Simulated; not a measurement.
# DyBi: a trial structure relaxed, part 2 of 2

Aim: relax a trial structure of DyBi and see where it ends.

DFT PBE, scalar-relativistic, plane waves, PAW; 4f electrons in the core of a trivalent norm-conserving potential. The steps go on from the part before.

## Step 4: Relaxation on the finer mesh

The end of the coarse run is made exact in the group found at a tolerance of 0.06 Å and reduced to its primitive cell.

The input, input.yaml:

```yaml
crystal:
  lattice:
    - [3.8661721669, 0.0, 0.0]
    - [0.0, 3.8661721669, 0.0]
    - [0.0, 0.0, 3.8661721669]
  atoms:
    - { symbol: Dy, position: [0.0, 0.0, 0.0] }
    - { symbol: Bi, position: [0.5, 0.5, 0.5] }
basis:
  ecutwfc: 630
kpoints:
  mp_grid: { grid: [14, 14, 14] }
hamiltonian:
  xc: pbe
  pseudopotentials:
    kind: paw
    paw: { Dy: "pseudopotentials/pbe/nc/lanthanide_3plus/Dy.nc.paw" }
scf:
  occupations: { method: gaussian, width: 0.1 }
output:
  forces: true
  stress: true
  eigenvalues: true
  write_density: true
  write_potential: true
  elf: true
  volumetric_format: npy
relax:
  adjacent_minimum: "off"
  f_tol: 0.01
  max_steps: 80
  cell: { stress_tol: 0.05 }
```

Run with:

```sh
dft run input.yaml --threads 1 --pin off --max-ram 2560MiB --backend cpu --events-out ev --progress --plain --runs-dir out
```

Standard output:

```text
Warning: RAYON_NUM_THREADS=1 ignored (pool sized by the plan → 1); use --threads N
Dy: read from a norm-conserving record beside PAW files; such a site has no one-centre terms, and under a hybrid no exact exchange with its core (scaled_semilocal), whatever hamiltonian.pseudopotentials.frozen_core_exchange says
Engine: dft, x86_64-unknown-linux-gnu
Pseudopotentials: kind: paw
Pseudopotential: Dy, nc, valence charge 11, recommended cutoff 625.861884 eV (normal), <dir>
Pseudopotential: Bi, paw, valence charge 15, recommended cutoff 420 eV (normal), Bi.paw
Functional definition: PBE
  parameter kappa = 0.804
  parameter beta = 0.06672455060314922
  exchange = pbe_x(kappa = kappa, mu = beta*pi^2/3)
  correlation = pbe_c(beta = beta)
Crystal: 2 atoms, lattice volume = 57.789 Å³
Basis set: ecut = 630 eV, 2103 PW (Γ), exchange–correlation on 64×64×64 points (8 copies of the dense FFT grid, shifted against one another)
Bands: 17, of which v1, the nominal top of the filled ones, is band 13 counted from 1 (12 counted from 0)
Symmetry: 48 space group operations
Space group: Pm-3m (ITA 221), of the structure as read, at distance tolerance 3.9e-5 Å
k-points: 120 of 2744
Non-local potential: Dy, projectors of the file, l = 0: 2, l = 1: 2, l = 2: 2, l = 3: 1
Non-local potential: Bi, projectors of the file, l = 0: 2, l = 1: 2, l = 2: 2, l = 3: 2
PAW form: soft (Blöchl's): semilocal exchange-correlation on the pseudo side does not see the compensation charge
PAW one-centre angular grid: Bi, 590 points (default); XC on 64 Gauss nodes
Initial density: superposition of atomic densities (chi_scale 0.1, normalization cell, long waves kept (reshape's long-wave potential 0.00 eV rms))
Initial wavefunctions: pseudopotential atomic-orbital guess
Functional: x = pbe(κ = 0.804, μ = 0.2195149727645171), c = pbe(β = 0.06672455060314922)
SCF iter   1: F=—  HF=-13579.272728 eV  |F-HF|=—  |Δ(HF+E_count)|=         —  Δρ=3.06e-2  dr2=1.18e0  ethr=3.10e-3  ⟨swp⟩=5.9  Hψ=10456  notcnv=0
preconditioner: auto → Kerker (q_TF=auto, 2.388 Å⁻¹)  [metal: Δε(μ)=0.002 eV  Ē_g=15.281 eV  σ=0.100 eV  W_gap=0.01  n_scr=18 (ndim 8)  ℏωp=20.7 eV  f_vac=0.000  D(μ)=3.46/eV (n_scr^D=32)]
SCF iter   2: F=—  HF=-13578.971783 eV  |F-HF|=—  |Δ(HF+E_count)|=   3.01e-1  Δρ=1.57e-2  dr2=2.61e-1  ethr=3.10e-3  ⟨swp⟩=3.2  Hψ=4129  notcnv=0  defer=3
SCF iter   3: F=—  HF=-13578.905017 eV  |F-HF|=—  |Δ(HF+E_count)|=   6.68e-2  Δρ=3.83e-3  dr2=5.24e-3  ethr=1.01e-3  ⟨swp⟩=3.0  Hψ=4245  notcnv=0  defer=3
SCF iter   4: F=—  HF=-13578.905161 eV  |F-HF|=—  |Δ(HF+E_count)|=   1.44e-4  Δρ=1.36e-3  dr2=1.10e-3  ethr=2.02e-5  ⟨swp⟩=3.0  Hψ=4166  notcnv=0  defer=3
SCF iter   5: F=—  HF=-13578.904819 eV  |F-HF|=—  |Δ(HF+E_count)|=   3.42e-4  Δρ=4.84e-4  dr2=1.79e-4  ethr=4.23e-6  ⟨swp⟩=2.4  Hψ=3412  notcnv=0  defer=3
SCF iter   6: F=—  HF=-13578.904826 eV  |F-HF|=—  |Δ(HF+E_count)|=   6.51e-6  Δρ=6.83e-5  dr2=1.94e-6  ethr=6.87e-7  ⟨swp⟩=3.0  Hψ=3667  notcnv=0  defer=3
SCF iter   7: F=—  HF=-13578.904827 eV  |F-HF|=—  |Δ(HF+E_count)|=   1.12e-6  Δρ=1.37e-5  dr2=7.54e-8  ethr=3.85e-10  ⟨swp⟩=14.4  Hψ=22056  notcnv=0
SCF iter   8: F=-13578.904827 eV  HF=-13578.904827 eV  |F-HF|=1.40e-9  |Δ(HF+E_count)|=   1.13e-8  Δρ=2.83e-6  dr2=2.73e-9  ethr=2.90e-10  ⟨swp⟩=9.9  Hψ=15973  notcnv=0
SCF 1 converged in 8 iterations: F = -13578.904827 eV  dr2 = 2.73e-9
relax step   1: F+E_penalty+E_count = -13578.90482692 eV  Δ(F+E_penalty+E_count) = +0.000e0 eV  max|allowed force component| = 4.526e-29 eV/Å  Δτ_max = 0.0000 Å  P = +0.722 GPa  Ω = 57.789 Å³  (8 SCF iters, dr2 threshold 1.00e-7 eV, accepted)
Crystal: 2 atoms, lattice volume = 58.793 Å³
Initial density: handed on by an earlier stage of this run
Initial wavefunctions: those handed on with the density
iter 1 solved again at ethr=7.20e-6 eV; its pass at ethr=3.10e-3 eV (dr2=1.87e-3 eV) is discarded
SCF iter   1: F=—  HF=-13578.906334 eV  |F-HF|=—  |Δ(HF+E_count)|=         —  Δρ=1.01e-3  dr2=1.80e-3  ethr=7.20e-6  ⟨swp⟩=2.9  Hψ=14527  notcnv=0
preconditioner: auto → Kerker (q_TF=auto, 2.381 Å⁻¹)  [metal: Δε(μ)=0.002 eV  Ē_g=6.505 eV  σ=0.100 eV  W_gap=0.01  n_scr=18 (ndim 8)  ℏωp=13.7 eV  f_vac=0.000  D(μ)=1.93/eV (n_scr^D=18)]
SCF iter   2: F=—  HF=-13578.905935 eV  |F-HF|=—  |Δ(HF+E_count)|=   4.00e-4  Δρ=5.54e-4  dr2=5.49e-4  ethr=6.94e-6  ⟨swp⟩=1.7  Hψ=2199  notcnv=0
SCF iter   3: F=—  HF=-13578.905823 eV  |F-HF|=—  |Δ(HF+E_count)|=   1.12e-4  Δρ=1.33e-4  dr2=1.68e-5  ethr=2.11e-6  ⟨swp⟩=3.4  Hψ=3693  notcnv=0
SCF iter   4: F=—  HF=-13578.905824 eV  |F-HF|=—  |Δ(HF+E_count)|=   1.21e-6  Δρ=6.29e-5  dr2=5.43e-6  ethr=6.44e-8  ⟨swp⟩=3.1  Hψ=3673  notcnv=0
SCF iter   5: F=—  HF=-13578.905822 eV  |F-HF|=—  |Δ(HF+E_count)|=   1.47e-6  Δρ=2.32e-5  dr2=7.34e-7  ethr=2.09e-8  ⟨swp⟩=2.6  Hψ=3307  notcnv=0
SCF iter   6: F=-13578.905822 eV  HF=-13578.905822 eV  |F-HF|=3.53e-8  |Δ(HF+E_count)|=   1.87e-7  Δρ=5.98e-6  dr2=4.00e-8  ethr=7.69e-10  ⟨swp⟩=14.9  Hψ=19106  notcnv=0
SCF 2 converged in 6 iterations: F = -13578.905822 eV  dr2 = 4.00e-8
  Residual-converged pass: ⟨swp⟩=1.0  Hψ=2525  notcnv=0  max |occ|·‖R‖ = 7.0e-9 eV (tolerance 1.0e-8 eV)  dr2=4.00e-8  dr2_onsite=4.56e-9  max |Δocc| = 7.9e-10
relax step   2: F+E_penalty+E_count = -13578.90582224 eV  Δ(F+E_penalty+E_count) = -9.953e-4 eV  max|allowed force component| = 1.055e-29 eV/Å  Δτ_max = 0.0000 Å  P = -0.276 GPa  Ω = 58.793 Å³  energy of the carried Pulay correction = -3.577e-4 eV  (6 SCF iters, dr2 threshold 2.00e-7 eV, accepted)
Crystal: 2 atoms, lattice volume = 58.512 Å³
iter 1 solved again at ethr=3.75e-7 eV; its pass at ethr=3.10e-3 eV (dr2=9.76e-5 eV) is discarded
SCF iter   1: F=—  HF=-13578.906210 eV  |F-HF|=—  |Δ(HF+E_count)|=         —  Δρ=2.73e-4  dr2=1.31e-4  ethr=3.75e-7  ⟨swp⟩=3.0  Hψ=13954  notcnv=0
preconditioner: auto → Kerker (q_TF=auto, 2.383 Å⁻¹)  [metal: Δε(μ)=0.012 eV  Ē_g=6.490 eV  σ=0.100 eV  W_gap=0.07  n_scr=18 (ndim 8)  ℏωp=13.7 eV  f_vac=0.000  D(μ)=2.06/eV (n_scr^D=18)]
SCF iter   2: F=—  HF=-13578.906179 eV  |F-HF|=—  |Δ(HF+E_count)|=   3.16e-5  Δρ=1.42e-4  dr2=3.46e-5  ethr=3.75e-7  ⟨swp⟩=1.9  Hψ=2330  notcnv=0
SCF iter   3: F=-13578.906169 eV  HF=-13578.906169 eV  |F-HF|=5.54e-9  |Δ(HF+E_count)|=   9.63e-6  Δρ=2.17e-5  dr2=1.78e-7  ethr=7.30e-10  ⟨swp⟩=15.1  Hψ=22120  notcnv=0
SCF 3 converged in 3 iterations: F = -13578.906169 eV  dr2 = 1.78e-7
  Residual-converged pass: ⟨swp⟩=1.0  Hψ=2524  notcnv=0  max |occ|·‖R‖ = 7.1e-9 eV (tolerance 1.0e-8 eV)  dr2=1.78e-7  dr2_onsite=6.46e-8  max |Δocc| = 3.3e-10
relax step   3: F+E_penalty+E_count = -13578.90616913 eV  Δ(F+E_penalty+E_count) = -3.469e-4 eV  max|allowed force component| = 1.900e-29 eV/Å  Δτ_max = 0.0000 Å  P = -0.005 GPa  Ω = 58.512 Å³  energy of the carried Pulay correction = -2.582e-4 eV  (3 SCF iters, dr2 threshold 1.90e-7 eV, accepted)
Initial wavefunctions: pseudopotential atomic-orbital guess (no wavefunctions were taken with the density)
iter 1 solved again at ethr=2.02e-7 eV; its pass at ethr=3.10e-3 eV (dr2=5.24e-5 eV) is discarded
SCF iter   1: F=—  HF=-13578.906348 eV  |F-HF|=—  |Δ(HF+E_count)|=         —  Δρ=1.52e-4  dr2=3.77e-7  ethr=2.02e-7  ⟨swp⟩=4.9  Hψ=18236  notcnv=0
preconditioner: auto → Kerker (q_TF=auto, 2.383 Å⁻¹)  [metal: Δε(μ)=0.003 eV  Ē_g=6.500 eV  σ=0.100 eV  W_gap=0.02  n_scr=18 (ndim 8)  ℏωp=13.7 eV  f_vac=0.000  D(μ)=2.04/eV (n_scr^D=18)]
SCF iter   2: F=—  HF=-13578.906422 eV  |F-HF|=—  |Δ(HF+E_count)|=   7.37e-5  Δρ=7.71e-5  dr2=1.36e-7  ethr=1.45e-9  ⟨swp⟩=3.0  Hψ=3990  notcnv=0
SCF iter   3: F=—  HF=-13578.906449 eV  |F-HF|=—  |Δ(HF+E_count)|=   2.73e-5  Δρ=4.05e-6  dr2=8.66e-9  ethr=5.23e-10  ⟨swp⟩=2.4  Hψ=3335  notcnv=0
SCF iter   4: F=—  HF=-13578.906449 eV  |F-HF|=—  |Δ(HF+E_count)|=   1.86e-8  Δρ=2.85e-6  dr2=1.49e-9  ethr=3.33e-11  ⟨swp⟩=2.2  Hψ=3121  notcnv=0
SCF iter   5: F=-13578.906449 eV  HF=-13578.906449 eV  |F-HF|=1.24e-10  |Δ(HF+E_count)|=   2.92e-8  Δρ=2.25e-7  dr2=1.24e-11  ethr=1.00e-12  ⟨swp⟩=10.2  Hψ=16524  notcnv=0
SCF 4 converged in 5 iterations: F = -13578.906449 eV  dr2 = 1.24e-11
relax step   4: F+E_penalty+E_count = -13578.90644900 eV  Δ(F+E_penalty+E_count) = -2.799e-4 eV  max|allowed force component| = 8.595e-30 eV/Å  Δτ_max = 0.0000 Å  P = +0.005 GPa  Ω = 58.512 Å³  stress off target by 5.15e-3 GPa  SCF on the basis re-selected at this cell (its energy is not comparable with the rows above)  (5 SCF iters)
basis re-selected at this cell: Δ(F+E_penalty+E_count) = -2.799e-4 eV, ΔP = +0.010 GPa vs the last step (what re-selecting the basis moved, of the pressure what is left beyond the Pulay correction that the steps carried, after the strain that the cell walked since its last selection, with what the two solves' SCF thresholds leave and, on support functions, any second-order correction that the steps lacked; it is no measure of the basis error at this ecutwfc). This SCF's stress stands 5.15e-3 GPa from its target on what of the cell is left free (relax.cell.stress_tol is 5.00e-2 GPa) and its largest allowed force component is 8.60e-30 eV/Å (relax.f_tol is 1.00e-2 eV/Å): within both
SCF converged after 5 iterations
Free energy (F): -13578.906449 eV
Harris-Foulkes:  -13578.906449 eV  (|F-HF|=1.24e-10)
Internal energy: -13578.896266 eV  (E = F + TS)
E sigma→0 (E₀):  -13578.901358 eV
Entropy (-TS):   -0.010183 eV (-5.091 meV/atom)
Fermi energy:    12.097593 eV
--- Per-component energies (eV) ---
  E_band       = -182.281841
  E_kinetic    = 591.238793
  E_local      = -1932.161466  (includes V_loc(G=0)·N_el)
  E_nonlocal   = 581.918323
  E_hartree    = 604.348613
  E_xc         = -448.943261
  E_vxc        = -345.295869  (∫ρ·V_xc dr)
  E_paw        = -10663.882564  (= ΣΔE_a)
  E_vpaw       = -286.678701  (= ΣTr[D̂ρ^β])
  E_aug_tail   = -0.000079  (compensation charges beyond the density's cutoff)
  E_ewald      = -2311.414627
  E_smearing   = -0.010183  (= −TS)
  E_closure    = 0.000000  (closes the sum)
  Σ components = -13578.906449   (vs F -13578.906449, Δ=0.00e0)
--- Forces (eV/Å), atoms counted from 1 ---
  atom   1  Dy    -0.00000000     0.00000000    -0.00000000
  atom   2  Bi     0.00000000    -0.00000000     0.00000000
  max |Σ_I F_I| component: 1.65e-29 eV/Å
--- Stress (GPa, compression-positive) ---
        0.005149      -0.000000       0.000000
        0.000000       0.005149       0.000000
        0.000000       0.000000       0.005149
  P = ⅓ Tr σ = 0.0051 GPa (0.051 kbar)
--- Band table (eV; the first three rows and the last of 120) ---
  k-point 0: bands = ["-36.1283", "-11.8183", "-11.8183", "-11.8183", "-10.1504", "-10.1504", "-10.1194", "-10.1194", "-10.1194", "0.3044", "11.5357", "11.5357", "12.6027", "12.6027", "12.6027", "13.6383", "15.2638"]
  k-point 1: bands = ["-36.1280", "-11.8270", "-11.8186", "-11.8186", "-10.1503", "-10.1474", "-10.1193", "-10.1188", "-10.1188", "0.3485", "11.1524", "11.5580", "12.4037", "12.5199", "12.5199", "14.3147", "15.2674"]
  k-point 2: bands = ["-36.1273", "-11.8512", "-11.8193", "-11.8193", "-10.1499", "-10.1389", "-10.1190", "-10.1172", "-10.1172", "0.4767", "10.2177", "11.6222", "12.3123", "12.3123", "12.5794", "15.2775", "15.3338"]
  k-point 119: bands = ["-36.1123", "-11.9697", "-11.9697", "-11.9697", "-10.1033", "-10.1033", "-10.1033", "-10.0637", "-10.0637", "2.7044", "8.4205", "8.4205", "8.4205", "15.0815", "15.0815", "15.0815", "16.7519"]
--- Relaxed structure (3 steps of the walk, 3 accepted, 1 SCFs on fresh bases) ---
  F+E_penalty+E_count = -13578.90644900 eV   max|allowed force component| = 8.595e-30 eV/Å   (the final SCF, on the basis selected at the relaxed cell)
  cell:  # Å, volume = 58.5121 Å³
    - [3.8822348505655744, 2.507721281754213e-34, 1.2839532962581572e-34]
    - [3.1496979298832917e-34, 3.8822348505655744, 0.0]
    - [1.2839532962581572e-34, 0.0, 3.8822348505655744]
  atoms:
    - { symbol: Dy, position: [-8.302483961091343e-36, 2.3350736140418977e-36, 1.5567157427097006e-36] }
    - { symbol: Bi, position: [0.5, 0.5, 0.5] }
```

Wall time 55 s (1 thread of Intel Xeon at 2.70GHz, shared host); peak memory 0.5 GiB.

The steps of the relaxation:

| step | E - E(step 1) (eV/cell) | largest force component (eV/Å) | pressure (GPa) | volume (Å³) |
| --- | --- | --- | --- | --- |
| 1 | 0.0000 | 0.0000 | 0.72 | 57.79 |
| 2 | -0.0010 | 0.0000 | -0.28 | 58.79 |
| 3 | -0.0013 | 0.0000 | -0.01 | 58.51 |
| 4 | -0.0016 | 0.0000 | 0.01 | 58.51 |

Step 1 is the start. Step 4 repeats the geometry before it on a plane-wave basis chosen anew for that cell, so its energy need not be comparable with the rows above.

|  | before | after | change |
| --- | --- | --- | --- |
| a (Å) | 3.866 | 3.882 | +0.4 % |
| b (Å) | 3.866 | 3.882 | +0.4 % |
| c (Å) | 3.866 | 3.882 | +0.4 % |
| volume (Å³/atom) | 28.89 | 29.26 | +1.3 % |
| shortest distance (Å) | 3.348 | 3.362 | +0.4 % |
| space group (0.01 Å) | Pm-3m | Pm-3m | same |

The run keeps the 48 symmetry operations of the start, so it could not have lowered the symmetry.

Density in a lattice plane of the grid's cell (edges 3.88 and 3.88 Å, at 0.000 of the third edge), which holds Dy.

Values in e/Å³, 12 rows by 12 columns:
```
2.13 2.77 2.00 0.50 0.14 0.08 0.07 0.08 0.14 0.50 2.00 2.77
2.45 2.00 0.95 0.27 0.11 0.08 0.08 0.08 0.11 0.27 0.95 2.00
0.65 0.50 0.27 0.13 0.10 0.09 0.09 0.09 0.10 0.13 0.27 0.50
0.16 0.14 0.11 0.10 0.09 0.09 0.09 0.09 0.09 0.10 0.11 0.14
0.08 0.08 0.08 0.09 0.09 0.10 0.10 0.10 0.09 0.09 0.08 0.08
0.07 0.07 0.08 0.09 0.09 0.10 0.11 0.10 0.09 0.09 0.08 0.07
0.08 0.08 0.08 0.09 0.09 0.10 0.10 0.10 0.09 0.09 0.08 0.08
0.16 0.14 0.11 0.10 0.09 0.09 0.09 0.09 0.09 0.10 0.11 0.14
0.65 0.50 0.27 0.13 0.10 0.09 0.09 0.09 0.10 0.13 0.27 0.50
2.45 2.00 0.95 0.27 0.11 0.08 0.08 0.08 0.11 0.27 0.95 2.00
2.13 2.77 2.00 0.50 0.14 0.08 0.07 0.08 0.14 0.50 2.00 2.77
0.62 2.13 2.45 0.65 0.16 0.08 0.07 0.08 0.16 0.65 2.45 2.13
```
Columns run along the first of these edges and rows up along the second, over one cell in 12 and 12 even steps from the bottom left corner. Atoms in the plane (fractional): Dy at (1.00, 0.00).

ELF in the same plane.

Values, 12 rows by 12 columns:
```
0.41 0.71 0.84 0.47 0.10 0.11 0.19 0.11 0.10 0.47 0.84 0.71
0.85 0.84 0.66 0.22 0.09 0.16 0.22 0.16 0.09 0.22 0.66 0.84
0.59 0.47 0.22 0.09 0.13 0.21 0.24 0.21 0.13 0.09 0.22 0.47
0.12 0.10 0.09 0.13 0.19 0.22 0.23 0.22 0.19 0.13 0.09 0.10
0.10 0.11 0.16 0.21 0.22 0.21 0.21 0.21 0.22 0.21 0.16 0.11
0.17 0.19 0.22 0.24 0.23 0.21 0.20 0.21 0.23 0.24 0.22 0.19
0.10 0.11 0.16 0.21 0.22 0.21 0.21 0.21 0.22 0.21 0.16 0.11
0.12 0.10 0.09 0.13 0.19 0.22 0.23 0.22 0.19 0.13 0.09 0.10
0.59 0.47 0.22 0.09 0.13 0.21 0.24 0.21 0.13 0.09 0.22 0.47
0.85 0.84 0.66 0.22 0.09 0.16 0.22 0.16 0.09 0.22 0.66 0.84
0.41 0.71 0.84 0.47 0.10 0.11 0.19 0.11 0.10 0.47 0.84 0.71
0.00 0.41 0.85 0.59 0.12 0.10 0.17 0.10 0.12 0.59 0.85 0.41
```
Columns run along the first of these edges and rows up along the second, over one cell in 12 and 12 even steps from the bottom left corner. Atoms in the plane (fractional): Dy at (1.00, 0.00).

Both are smooth fields of the valence electrons: close to the nuclei they are not physical.

Maxima of ELF outside the ion cores: 0.53 beside Bi, off the lines to its neighbours, 1.5 Å from Bi.

## Step 5: Results

What follows sums up all 2 parts. Changes of volume or cell count from the first structure of part 1.

| quantity | value |
| --- | --- |
| symmetry at the end (tolerance 0.05 Å) | space group Pm-3m (No. 221) |
| conventional cell | a = 3.882 Å, b = 3.882 Å, c = 3.882 Å, α = 90.00°, β = 90.00°, γ = 90.00° |
| volume | 29.26 Å³/atom |
| energy over the elements | -0.60 eV/atom |
| gap on the mesh | none (metal) |

**Reading.** The space group Pm-3m (No. 221) is kept, and the volume per atom shrinks by 12.8 % from the first guess. It lies below the elements, which doesn't yet make it stable: competing phases were not computed in this session. No finished test with a distortion of lower symmetry is shown, so the end may be a saddle point. The runs treat Bi, Dy without spin-orbit coupling. The lanthanide's 4f electrons sit in the core of its potential, so it is trivalent by construction and shows no f bands or moments.

